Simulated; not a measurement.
# Ir3Rh: what a guessed cell relaxes into, part 2 of 3

The task: take a trial cell of Ir3Rh to zero force and stress.

DFT PBE, scalar-relativistic, plane waves, PAW. Earlier steps stand in the parts before.

## 4. Spin check on a coarse mesh

input.yaml

```yaml
crystal:
  lattice:
    - [2.7540662963, 0.0, 0.0]
    - [-1.3770331482, 2.3850913763, 0.0]
    - [0.0, 0.0, 8.7985305125]
  atoms:
    - { symbol: Ir, position: [0.3333333333, 0.6666666667, 0.0], spin: 1.0 }
    - { symbol: Ir, position: [0.6666666667, 0.3333333333, 0.2499213246], spin: 1.0 }
    - { symbol: Ir, position: [0.6666666667, 0.3333333333, 0.7500786754], spin: 1.0 }
    - { symbol: Rh, position: [0.3333333333, 0.6666666667, 0.5], spin: 1.0 }
basis:
  ecutwfc: 420
kpoints:
  mp_grid: { grid: [6, 6, 2] }
hamiltonian:
  xc: pbe
scf:
  occupations: { method: gaussian, width: 0.1 }
  lower_state_search: "off"
output:
  forces: true
  stress: true
  eigenvalues: true
  populations: true
magnetization:
  spin_polarized: true
```

Started as:

```console
> dft run input.yaml --threads 1 --pin off --max-ram 2560MiB --backend cpu --events-out ev --progress --plain --runs-dir out
```

Log, shortened:

```text
[...]
SCF converged after 18 iterations
Magnetization: -0.0000 μB (34.0000 up, 34.0000 down)
Absolute magnetization: 0.0000 μB (∫|ρ↑−ρ↓|, with the PAW one-centre terms)
Spin contamination: 0.0000 ħ² per cell (⟨S²⟩ above its minimum at these occupations)
[...]
       -0.131487       0.000000       0.000000
        0.000000      -0.131487       0.000000
        0.000000       0.000000       0.012273
  P = ⅓ Tr σ = -0.0836 GPa (-0.836 kbar)
--- Band table (eV; the first three rows and the last of 28) ---
[...]
--- Löwdin populations: 4 sites ---
  site symbol       q [e]    m [muB]
     0     Ir     16.7748    -0.0000
     1     Ir     16.7702    -0.0000
     2     Ir     16.7702    -0.0000
     3     Rh     16.9563     0.0000
  spilling = 0.010712 (of n_electrons = 68.000000)
```

It took 12 s on 1 thread of Arm Neoverse V2, shared host; peak memory 0.33 GiB.

Per atom:

```tsv
atom	Löwdin electrons
Ir1	16.77
Ir2	16.77
Ir3	16.77
Rh4	16.96
```

The Löwdin counts miss 0.73 of the 68 electrons, which the atomic orbitals do not span, so they are no charges.

The same cell is solved with trial moments on Ir and Rh. The largest site moment that stays is 0.00 μB and the cell's total 0.00 μB. The workflow keeps spin only above 0.25 μB on a site, so the next run goes without spin.

(Part 2 of 3 ends here.)
